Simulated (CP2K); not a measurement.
# GeSiH6O (SMILES [SiH3][O][GeH3]): PBE0/TZV2P-MOLOPT-PBE0-GTH (core potential)

What is the energy change on altering one bond length of GeSiH6O at PBE0/TZV2P-MOLOPT-PBE0-GTH (core potential)? 

The results are computed with CP2K 2026.2.

8 further runs of the same task are left out: 2 that didn't finish, 6 set aside as unsound or not needed.

### 1 The molecule

GeSiH6O has 9 atoms, charge 0, and is taken as a singlet. As SMILES, `[SiH3][O][GeH3]`. Geometry: relaxed at PBE0-D4/def2-TZVP.

Bond lengths: Si1–O2 1.633 Å, O2–Ge3 1.776 Å, Si1–H4 1.490 Å, Si1–H5 1.484 Å, Si1–H6 1.490 Å, Ge3–H7 1.532 Å, Ge3–H8 1.538 Å, Ge3–H9 1.538 Å. Some angles: Si1–O2–Ge3 134.7°, O2–Si1–H4 111.0°, O2–Si1–H5 108.2°, O2–Si1–H6 111.0°, O2–Ge3–H7 105.5°, O2–Ge3–H8 108.4°, O2–Ge3–H9 108.4°, H4–Si1–H5 109.4°, H4–Si1–H6 107.8°, H5–Si1–H6 109.4°.

### 2 The energy at PBE0/TZV2P-MOLOPT-PBE0-GTH (core potential)

The input, molecule.inp:

```
&GLOBAL
  PROJECT molecule
  RUN_TYPE ENERGY
  PRINT_LEVEL MEDIUM
&END

&FORCE_EVAL
  METHOD QS
  &DFT
    BASIS_SET_FILE_NAME BASIS_MOLOPT_UZH
    BASIS_SET_FILE_NAME BASIS_ADMM_UZH
    POTENTIAL_FILE_NAME POTENTIAL_UZH
    CHARGE 0
    MULTIPLICITY 1
    &QS
      METHOD GPW
      EPS_DEFAULT 1.0E-10
    &END
    &MGRID
      CUTOFF 400
      REL_CUTOFF 50
      NGRIDS 4
    &END
    &POISSON
      PERIODIC NONE
      POISSON_SOLVER MULTIPOLE
    &END
    &SCF
      SCF_GUESS ATOMIC
      EPS_SCF 1.0E-06
      MAX_SCF 100
      ADDED_MOS 3
      &DIAGONALIZATION
        ALGORITHM STANDARD
      &END
      &MIXING
        METHOD DIRECT_P_MIXING
        ALPHA 0.4
      &END
    &END
    &XC
      &XC_FUNCTIONAL
        &PBE
          SCALE_X 0.75
          SCALE_C 1.0
        &END
      &END
      &HF
        FRACTION 0.25
        &SCREENING
          EPS_SCHWARZ 1.0E-09
          SCREEN_ON_INITIAL_P F
        &END
        &INTERACTION_POTENTIAL
          POTENTIAL_TYPE COULOMB
        &END
        &MEMORY
          MAX_MEMORY 1050
        &END
      &END
    &END
    &AUXILIARY_DENSITY_MATRIX_METHOD
      ADMM_TYPE ADMMS
      EXCH_CORRECTION_FUNC PBEX
    &END
    &PRINT
      &MOMENTS
        PERIODIC F
        REFERENCE COM
        MAX_MOMENT 1
      &END
      &MO ON
        ENERGIES T
        OCCUPATION_NUMBERS T
        NDIGITS 6
        &EACH
          QS_SCF 0
        &END
        ADD_LAST NUMERIC
      &END
      &HIRSHFELD OFF
      &END
    &END
  &END
  &SUBSYS
    &CELL
      ABC [angstrom] 11 11.2 11.2
      PERIODIC NONE
    &END
    &COORD
      Si     4.506750     6.790950     4.537600
      O      5.786050     5.959750     5.119600
      Ge     6.003150     4.708350     6.360700
      H      3.495850     5.871050     3.944500
      H      4.997550     7.722650     3.492300
      H      3.837750     7.568650     5.618300
      H      7.504150     4.402250     6.376000
      H      5.174550     3.477350     5.957400
      H      5.522650     5.273450     7.707700
    &END
    &KIND Si
      BASIS_SET ORB TZV2P-MOLOPT-PBE0-GTH-q4
      BASIS_SET AUX_FIT admm-tzp-q4
      POTENTIAL GTH-PBE0-q4
    &END
    &KIND O
      BASIS_SET ORB TZV2P-MOLOPT-PBE0-GTH-q6
      BASIS_SET AUX_FIT admm-tzp-q6
      POTENTIAL GTH-PBE0-q6
    &END
    &KIND Ge
      BASIS_SET ORB TZV2P-MOLOPT-PBE0-GTH-q4
      BASIS_SET AUX_FIT admm-tzp-q4
      POTENTIAL GTH-PBE0-q4
    &END
    &KIND H
      BASIS_SET ORB TZV2P-MOLOPT-PBE0-GTH-q1
      BASIS_SET AUX_FIT admm-tzp-q1
      POTENTIAL GTH-PBE0-q1
    &END
  &END
&END
```

Run with:

```
OMP_NUM_THREADS=1 cp2k.psmp -i molecule.inp -o molecule.out
```

Output:

```text
CP2K| version string:                                       CP2K version 2026.2
[...]
 GLOBAL| Method name                                                        CP2K
[...]
 GLOBAL| Run type                                                         ENERGY
[...]
 DFT| Spin restricted Kohn-Sham (RKS) calculation                            RKS
 DFT| Multiplicity                                                             1
[...]
 DFT| Charge                                                                   0
[...]
 FUNCTIONAL| PBE:
 QS| Method:                                                                 GPW
[...]
 QS| Density cutoff [a.u.]:                                                200.0
[...]
 QS| Relative density cutoff [a.u.]:                                        25.0
[...]
                             - Atoms:                                          9
[...]
                             - Spherical basis functions:                    171
[...]
 Number of electrons:                                                         20
[...]
     1 P_Mix/Diag. 0.40E+00    7.5     3.60069990       -25.5084382319 -2.55E+01
[...]
    15 DIIS/Diag.  0.39E-06    5.7     0.00000034       -27.4275118123 -6.29E-12
  *** SCF run converged in    15 steps ***
[...]
  Overlap energy of the core charge distribution:               0.00000153946824
  Self energy of the core charge distribution:                -68.19856474129782
  Core Hamiltonian energy:                                     18.93927462248491
  Hartree energy:                                              29.83813782970652
  Exchange-correlation energy:                                 -6.16534081129000
  Hartree-Fock Exchange energy:                                -1.84102025135395
  Total energy:                                               -27.42751181228210
[...]
                     Mulliken Population Analysis
 #  Atom  Element  Kind  Atomic population                           Net charge
       1     Si       1          3.510432                              0.489568
       2     O        2          6.725195                             -0.725195
       3     Ge       3          3.479448                              0.520552
       4     H        4          1.079099                             -0.079099
       5     H        4          1.064631                             -0.064631
       6     H        4          1.079093                             -0.079093
       7     H        4          1.014270                             -0.014270
       8     H        4          1.024109                             -0.024109
       9     H        4          1.023723                             -0.023723
 # Total charge                             20.000000                  0.000000
[...]
  Dipole moment [Debye]
    X=  0.3566409E-01 Y= -0.9867191E+00 Z=  0.1009614E+01  Total=      1.4121640
 ENERGY| Total FORCE_EVAL ( QS ) energy [hartree]            -27.427511812282098
[...]
```

Wall time 96 s (1 thread of Intel Xeon at 2.70GHz, shared host); peak memory 1.2 GiB.

### 3 The distorted shape

The input, gas.inp:

```
&FORCE_EVAL
  METHOD Quickstep
  &DFT
    BASIS_SET_FILE_NAME BASIS_MOLOPT_UZH
    BASIS_SET_FILE_NAME BASIS_ADMM_UZH
    POTENTIAL_FILE_NAME POTENTIAL_UZH
    CHARGE 0
    MULTIPLICITY 1
    &QS
      METHOD GPW
      EPS_DEFAULT 1.0E-10
    &END QS
    &MGRID
      CUTOFF 400
      REL_CUTOFF 50
      NGRIDS 4
    &END MGRID
    &POISSON
      PERIODIC NONE
      POISSON_SOLVER MULTIPOLE
    &END POISSON
    &SCF
      SCF_GUESS ATOMIC
      EPS_SCF 1.0E-06
      MAX_SCF 100
      ADDED_MOS 3
      &DIAGONALIZATION
        ALGORITHM STANDARD
      &END DIAGONALIZATION
      &MIXING
        METHOD DIRECT_P_MIXING
        ALPHA 0.4
      &END MIXING
    &END SCF
    &XC
      &XC_FUNCTIONAL
        &PBE
          SCALE_X 0.75
          SCALE_C 1.0
        &END PBE
      &END XC_FUNCTIONAL
      &HF
        FRACTION 0.25
        &SCREENING
          EPS_SCHWARZ 1.0E-09
          SCREEN_ON_INITIAL_P F
        &END SCREENING
        &INTERACTION_POTENTIAL
          POTENTIAL_TYPE COULOMB
        &END INTERACTION_POTENTIAL
        &MEMORY
          MAX_MEMORY 1050
        &END MEMORY
      &END HF
    &END XC
    &AUXILIARY_DENSITY_MATRIX_METHOD
      ADMM_TYPE ADMMS
      EXCH_CORRECTION_FUNC PBEX
    &END AUXILIARY_DENSITY_MATRIX_METHOD
    &PRINT
      &MOMENTS
        PERIODIC F
        REFERENCE COM
        MAX_MOMENT 1
      &END MOMENTS
      &MO ON
        ENERGIES T
        OCCUPATION_NUMBERS T
        NDIGITS 6
        &EACH
          QS_SCF 0
        &END EACH
        ADD_LAST NUMERIC
      &END MO
      &HIRSHFELD OFF
      &END HIRSHFELD
    &END PRINT
  &END DFT
  &SUBSYS
    &CELL
      ABC [angstrom] 11.2 11.4 11.3
      PERIODIC NONE
    &END CELL
    &COORD
      Si    -0.878505     1.157787    -1.008705
      O      0.592700     0.201900    -0.339400
      Ge     0.809800    -1.049500     0.901700
      H     -1.889405     0.237887    -1.601805
      H     -0.387705     2.089487    -2.054005
      H     -1.547505     1.935487     0.071995
      H      2.310800    -1.355600     0.917000
      H     -0.018800    -2.280500     0.498400
      H      0.329300    -0.484400     2.248700
    &END COORD
    &TOPOLOGY
      &CENTER_COORDINATES
      &END CENTER_COORDINATES
    &END TOPOLOGY
    &KIND Si
      BASIS_SET ORB TZV2P-MOLOPT-PBE0-GTH-q4
      BASIS_SET AUX_FIT admm-tzp-q4
      POTENTIAL GTH-PBE0-q4
    &END KIND
    &KIND O
      BASIS_SET ORB TZV2P-MOLOPT-PBE0-GTH-q6
      BASIS_SET AUX_FIT admm-tzp-q6
      POTENTIAL GTH-PBE0-q6
    &END KIND
    &KIND Ge
      BASIS_SET ORB TZV2P-MOLOPT-PBE0-GTH-q4
      BASIS_SET AUX_FIT admm-tzp-q4
      POTENTIAL GTH-PBE0-q4
    &END KIND
    &KIND H
      BASIS_SET ORB TZV2P-MOLOPT-PBE0-GTH-q1
      BASIS_SET AUX_FIT admm-tzp-q1
      POTENTIAL GTH-PBE0-q1
    &END KIND
  &END SUBSYS
&END FORCE_EVAL

&GLOBAL
  PROJECT gas
  RUN_TYPE ENERGY
  PRINT_LEVEL MEDIUM
&END GLOBAL
```

Run with:

```
OMP_NUM_THREADS=1 cp2k.psmp -i gas.inp -o gas.out
```

Output (excerpt; [...] marks lines left out):

```text
CP2K| version string:                                       CP2K version 2026.2
[...]
 GLOBAL| Method name                                                        CP2K
[...]
 GLOBAL| Run type                                                         ENERGY
[...]
 DFT| Spin restricted Kohn-Sham (RKS) calculation                            RKS
 DFT| Multiplicity                                                             1
[...]
 DFT| Charge                                                                   0
[...]
 FUNCTIONAL| PBE:
 QS| Method:                                                                 GPW
[...]
 QS| Density cutoff [a.u.]:                                                200.0
[...]
 QS| Relative density cutoff [a.u.]:                                        25.0
[...]
                             - Atoms:                                          9
[...]
                             - Spherical basis functions:                    171
[...]
 Number of electrons:                                                         20
[...]
     1 P_Mix/Diag. 0.40E+00    7.8     2.36327559       -25.5084696830 -2.55E+01
[...]
    14 DIIS/Diag.  0.96E-06    6.2     0.00000095       -27.4026615106 -1.55E-11
  *** SCF run converged in    14 steps ***
[...]
  Overlap energy of the core charge distribution:               0.00000152850658
  Self energy of the core charge distribution:                -68.19856474129782
  Core Hamiltonian energy:                                     18.65076228210647
  Hartree energy:                                              30.06594245871723
  Exchange-correlation energy:                                 -6.10311945866488
  Hartree-Fock Exchange energy:                                -1.81768357993387
  Total energy:                                               -27.40266151056628
[...]
                     Mulliken Population Analysis
 #  Atom  Element  Kind  Atomic population                           Net charge
       1     Si       1          3.438509                              0.561491
       2     O        2          6.830371                             -0.830371
       3     Ge       3          3.483634                              0.516366
[...]
  Dipole moment [Debye]
    X= -0.8936754E+00 Y= -0.1746132E+00 Z=  0.3729367E+00  Total=      0.9839854
 ENERGY| Total FORCE_EVAL ( QS ) energy [hartree]            -27.402661510566276
[...]
```

Run time: 91 s. Hardware: 1 thread of Intel Xeon at 2.70GHz, shared host; peak memory 1.3 GiB.

### 4 Results

Level: PBE0/TZV2P-MOLOPT-PBE0-GTH (core potential).

| quantity | value |
| --- | --- |
| first shape: total energy | -27.42751 Eh |
| first shape: dipole moment | 1.41 D |
| first shape: HOMO energy | -8.38 eV |
| first shape: LUMO energy | -0.29 eV |
| first shape: HOMO–LUMO gap | 8.09 eV |
| distorted shape: total energy | -27.40266 Eh |
| distorted shape: dipole moment | 0.98 D |
| distorted shape: HOMO energy | -8.04 eV |
| distorted shape: LUMO energy | -0.65 eV |
| distorted shape: HOMO–LUMO gap | 7.39 eV |
| energy change with the Si1–O2 bond stretched from 1.633 to 1.878 Å | 0.676 eV |

What this shows: With the Si1–O2 bond stretched from 1.633 to 1.878 Å the energy rises by 0.68 eV (15.6 kcal/mol).
